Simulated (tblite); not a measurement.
# C2H5BrMg (SMILES C[CH2][Mg][Br]): GFN1-xTB

Aim: the electronic atomisation energy of C2H5BrMg at GFN1-xTB, from 5 runs. 

Program for the calculation: tblite 0.8.0.

20 further runs of the same task are left out: 20 set aside as unsound or not needed.

## 1. The system as given

The species is C2H5BrMg (9 atoms), meant as a singlet with charge 0. As SMILES, `C[CH2][Mg][Br]`. Geometry: optimised at GFN1-xTB.

Bond lengths: C1–C2 1.526 Å, C2–Mg3 2.094 Å, Mg3–Br4 2.376 Å, C1–H5 1.093 Å, C1–H6 1.096 Å, C1–H7 1.093 Å, C2–H8 1.095 Å, C2–H9 1.095 Å. Some angles: C1–C2–Mg3 115.2°, C2–Mg3–Br4 179.5°, C1–C2–H8 109.3°, C1–C2–H9 109.3°, Mg3–C2–H8 107.8°, Mg3–C2–H9 107.8°, C2–C1–H5 111.4°, C2–C1–H6 109.8°, C2–C1–H7 111.4°, H8–C2–H9 107.2°.

## 2. The harmonic vibrations at GFN1-xTB

Contents of molecule.xyz:

```xyz
9

C     -0.505026     0.996881     0.499154
C      0.356047    -0.262918     0.520627
Mg     0.462251    -1.300228    -1.295374
Br     0.596660    -2.490149    -3.347319
H     -1.542955     0.766572     0.245612
H     -0.497437     1.467540     1.488777
H     -0.127135     1.726392    -0.221715
H      1.376750     0.001879     0.814881
H     -0.030756    -0.952269     1.278057
```

Contents of script.py:

```python
# GFN1-xTB harmonic vibrations
import json
import numpy as np
from tblite.interface import Calculator
from tblite.interface import symbols_to_numbers
from ase.data import atomic_masses

symbols = list(map(str, np.loadtxt("molecule.xyz", skiprows=2, usecols=0, dtype=str, ndmin=1)))
numbers = np.array(symbols_to_numbers(symbols))
positions = np.loadtxt("molecule.xyz", skiprows=2, usecols=(1, 2, 3), ndmin=2) / 0.529177210903

xtb = Calculator("GFN1-xTB", numbers, positions, charge=0, uhf=0)
xtb.set("verbosity", 0)
xtb.set("accuracy", 0.01)
result = xtb.singlepoint()
h = 0.005  # bohr
n = positions.size
H, D = np.zeros((n, n)), np.zeros((n, 3))
for a in range(n):
    g, d = [], []
    for sign in (1, -1):
        x = positions.ravel().copy()
        x[a] += sign * h
        xtb.update(x.reshape(-1, 3))
        y = xtb.singlepoint()
        g.append(y.get('gradient').ravel())
        d.append(y.get('dipole'))
    H[a], D[a] = (g[0] - g[1]) / (2 * h), (d[0] - d[1]) / (2 * h)
mass = np.repeat(atomic_masses[numbers], 3)
H = (H + H.T) / 2 / np.sqrt(np.outer(mass, mass))
# project out translations and rotations
com = positions - atomic_masses[numbers] @ positions / atomic_masses[numbers].sum()
T = [np.tile(v, len(numbers)) for v in np.eye(3)] + [np.cross(com, v).ravel() for v in np.eye(3)]
U, sv, _ = np.linalg.svd((np.array(T) * np.sqrt(mass)).T)
Q = U[:, (sv > 1e-3 * sv.max()).sum():]
w, V = np.linalg.eigh(Q.T @ H @ Q)
freq = np.sign(w) * np.sqrt(np.abs(w)) * 5140.487
inten = (((Q @ V).T / np.sqrt(mass)) @ D) ** 2
inten = inten.sum(axis=1) * 974.88
print(f"E = {result.get('energy'):.8f} Eh, max gradient {np.abs(result.get('gradient')).max():.2e} Eh/bohr")
print("mode   frequency/cm^-1   IR/(km/mol)")
for i, (v, s) in enumerate(zip(freq, inten), 1):
    print(f"{i:4d} {v:14.2f} {s:14.3f}")
zpe = freq[freq > 0].sum() / 2 / 219474.63
print(f"imaginary modes: {(freq < -10).sum()}, zero-point energy {zpe:.6f} Eh = {zpe * 2625.4996:.4f} kJ/mol")
out = {k: np.asarray(result.get(k)).tolist() for k in ("energy", "gradient", "charges", "dipole", "orbital-energies", "orbital-occupations")}
out.update(symbols=symbols, positions=(positions * 0.529177210903).tolist(), frequencies=freq.tolist(), intensities=inten.tolist(), zpe=zpe)
json.dump(out, open("results.json", "w"))
```

Command:

```bash
$ python script.py
```

The log of the run:

```text
E = -11.53004218 Eh, max gradient 2.90e-05 Eh/bohr
mode   frequency/cm^-1   IR/(km/mol)
   1          33.31          4.074
   2          46.34          5.965
   3         175.88         18.278
   4         183.95          6.718
   5         286.07         16.165
   6         507.73        119.739
   7         516.25         91.696
   8         910.06          0.769
   9         952.57         10.846
  10        1051.72          1.017
  11        1165.88         45.508
  12        1224.65          5.103
  13        1397.49          6.455
  14        1446.30          5.465
  15        1481.49          5.456
  16        1483.37          9.541
  17        2973.40         28.227
  18        2989.40         43.233
  19        2996.18         20.122
  20        3024.58         20.452
  21        3043.46         30.666
imaginary modes: 0, zero-point energy 0.063538 Eh = 166.8199 kJ/mol
```

It took 0.68 s on 1 thread of Intel Xeon at 2.70GHz, shared host.

## 3. The Br atom: the energy at GFN1-xTB

Contents of input.xyz:

```xyz
1

Br     0.000000     0.000000     0.000000
```

Contents of run.py:

```python
import json
import numpy as np
from ase.io import read
from tblite.ase import TBLite
from ase.units import Debye

system = read("input.xyz")
start = system.get_positions()

system.calc = TBLite(
    method="GFN1-xTB",
    multiplicity=2,
    accuracy=0.1,
    spin_polarization=1.0,
)
print(f"Potential energy: {system.get_potential_energy():.6f} eV")
print(f"Dipole: {np.linalg.norm(system.get_dipole_moment()) / Debye:.4f} D")
for a, q in zip(system, system.get_charges()):
    print(f"{a.symbol}{a.index + 1} {q:+.4f}")
json.dump(dict(energy=system.get_potential_energy(), forces=system.get_forces().tolist(), dipole=system.get_dipole_moment().tolist(), charges=system.get_charges().tolist(),
               symbols=system.get_chemical_symbols(), start=start.tolist(), final=system.positions.tolist()), open("results.json", "w"))
```

Run the same way, it converges to -3.82488 Eh (log not shown).

## 4. The C atom: a single-point energy at GFN1-xTB

Contents of molecule.xyz:

```xyz
1

C      0.000000     0.000000     0.000000
```

Contents of calc.py:

```python
import json
import numpy as np
from ase.io import read
from tblite.ase import TBLite
from ase.units import Debye

mol = read("molecule.xyz")
start = mol.get_positions()

mol.calc = TBLite(
    method="GFN1-xTB",
    multiplicity=3,
    accuracy=0.1,
    spin_polarization=1.0,
    verbosity=0,
)
print(f"Potential energy: {mol.get_potential_energy():.6f} eV")
print(f"Dipole: {np.linalg.norm(mol.get_dipole_moment()) / Debye:.4f} D")
print("Charges:", np.round(mol.get_charges(), 4))
json.dump(dict(energy=mol.get_potential_energy(), forces=mol.get_forces().tolist(), dipole=mol.get_dipole_moment().tolist(), charges=mol.get_charges().tolist(),
               symbols=mol.get_chemical_symbols(), start=start.tolist(), final=mol.positions.tolist()), open("results.json", "w"))
```

Run the same way, it converges to -1.78467 Eh (log not shown).

## 5. The H atom: a single-point energy at GFN1-xTB

Contents of xtb_job.py:

```python
"""GFN1-xTB single point"""
import json
import numpy as np
from tblite.interface import Calculator
from tblite.interface import symbols_to_numbers

geometry = """
H      0.000000     0.000000     0.000000
"""
lines = [l.split() for l in geometry.strip().splitlines()]
symbols = [l[0] for l in lines]
numbers = np.array(symbols_to_numbers(symbols))
positions = np.array([l[1:4] for l in lines], float) / 0.529177210903

tb = Calculator("GFN1-xTB", numbers, positions, charge=0, uhf=1)
tb.set("accuracy", 0.1)
tb.add("spin-polarization", 1.0)
result = tb.singlepoint()

print(f"E(total): {result.get('energy'):.8f} Eh")
eps = np.atleast_2d(result.get("orbital-energies")) * 27.211386
occ = np.atleast_2d(result.get("orbital-occupations"))
filled = occ.sum(axis=0) if eps.shape[0] == 1 else occ[0]
homo = np.nonzero(filled > 0.5)[0].max()
print("  MO   occupation   energy/eV")
for i in range(max(0, homo - 4), min(eps.shape[1], homo + 5)):
    print(f"{i + 1:4d} {filled[i]:10.4f} {eps[0, i]:12.4f}")
mu = result.get("dipole") * 2.541746
print(f"dipole: {np.linalg.norm(mu):.4f} D, components " + " ".join(f"{c:.4f}" for c in mu))
q = result.get("charges")
print("Charges:", " ".join(f"{s}{i + 1}={c:+.4f}" for i, (s, c) in enumerate(zip(symbols, q))))
out = {k: np.asarray(result.get(k)).tolist() for k in ("energy", "gradient", "charges", "dipole", "orbital-energies", "orbital-occupations")}
out.update(symbols=symbols, positions=(positions * 0.529177210903).tolist())
json.dump(out, open("results.json", "w"))
```

Run the same way, it converges to -0.43724 Eh (log not shown).

## 6. The Mg atom: the energy at GFN1-xTB

Contents of geom.xyz:

```xyz
1

Mg     0.000000     0.000000     0.000000
```

Contents of job.py:

```python
"""GFN1-xTB single point"""
import json
import numpy as np
from tblite.interface import Calculator
from tblite.interface import symbols_to_numbers

symbols = list(map(str, np.loadtxt("geom.xyz", skiprows=2, usecols=0, dtype=str, ndmin=1)))
numbers = np.array(symbols_to_numbers(symbols))
positions = np.loadtxt("geom.xyz", skiprows=2, usecols=(1, 2, 3), ndmin=2) / 0.5291772

calculator = Calculator("GFN1-xTB", numbers, positions, charge=0, uhf=0)
calculator.set("accuracy", 0.1)
calculator.add("spin-polarization", 1.0)
result = calculator.singlepoint()

print(f"Total energy: {result.get('energy') * 627.5095:.8f} kcal/mol")
eps = np.atleast_2d(result.get("orbital-energies")) * 27.211386
occ = np.atleast_2d(result.get("orbital-occupations"))
filled = occ.sum(axis=0) if eps.shape[0] == 1 else occ[0]
homo = np.nonzero(filled > 0.5)[0].max()
print("  MO   occupation   energy/eV")
for i in range(max(0, homo - 4), min(eps.shape[1], homo + 5)):
    print(f"{i + 1:4d} {filled[i]:10.4f} {eps[0, i]:12.4f}")
mu = result.get("dipole") * 2.541746
print(f"Dipole moment: {np.linalg.norm(mu):.4f} D, components " + " ".join(f"{c:.4f}" for c in mu))
q = result.get("charges")
print("Charges:", " ".join(f"{s}{i + 1}={c:+.4f}" for i, (s, c) in enumerate(zip(symbols, q))))
out = {k: np.asarray(result.get(k)).tolist() for k in ("energy", "gradient", "charges", "dipole", "orbital-energies", "orbital-occupations")}
out.update(symbols=symbols, positions=(positions * 0.529177210903).tolist())
json.dump(out, open("results.json", "w"))
```

Run the same way, it converges to -0.73285 Eh (log not shown).

## 7. Summary of results

Level: GFN1-xTB.

```
                                     quantity         value
                       molecule: total energy  -11.53004 Eh
                      molecule: dipole moment        2.80 D
                        molecule: HOMO energy     -10.60 eV
                        molecule: LUMO energy      -7.18 eV
                      molecule: HOMO–LUMO gap       3.42 eV
           molecule: largest force on an atom    0.002 eV/Å
         molecule: lowest harmonic wavenumber       33 cm⁻¹
        molecule: highest harmonic wavenumber     3043 cm⁻¹
                  molecule: zero-point energy  166.8 kJ/mol
                        Br atom: total energy   -3.82488 Eh
                       Br atom: dipole moment        0.00 D
            Br atom: largest force on an atom    0.000 eV/Å
                         C atom: total energy   -1.78467 Eh
                        C atom: dipole moment        0.00 D
             C atom: largest force on an atom    0.000 eV/Å
                         H atom: total energy   -0.43724 Eh
                        H atom: dipole moment        0.00 D
H atom: HOMO energy (as the program lists it)     -12.87 eV
             H atom: largest force on an atom    0.000 eV/Å
                        Mg atom: total energy   -0.73285 Eh
                       Mg atom: dipole moment        0.00 D
                         Mg atom: HOMO energy      -9.97 eV
                         Mg atom: LUMO energy      -2.90 eV
                       Mg atom: HOMO–LUMO gap       7.07 eV
            Mg atom: largest force on an atom    0.000 eV/Å
                electronic atomisation energy     33.110 eV
```

In words: Taking the molecule apart into free atoms costs 33.11 eV (764 kcal/mol), before zero-point energy and without spin-orbit coupling. Tight-binding and semi-empirical models aren't fitted to free atoms, so this value can be far from the true one. All 21 modes (molecule) are real, so the shape is a minimum at this level.
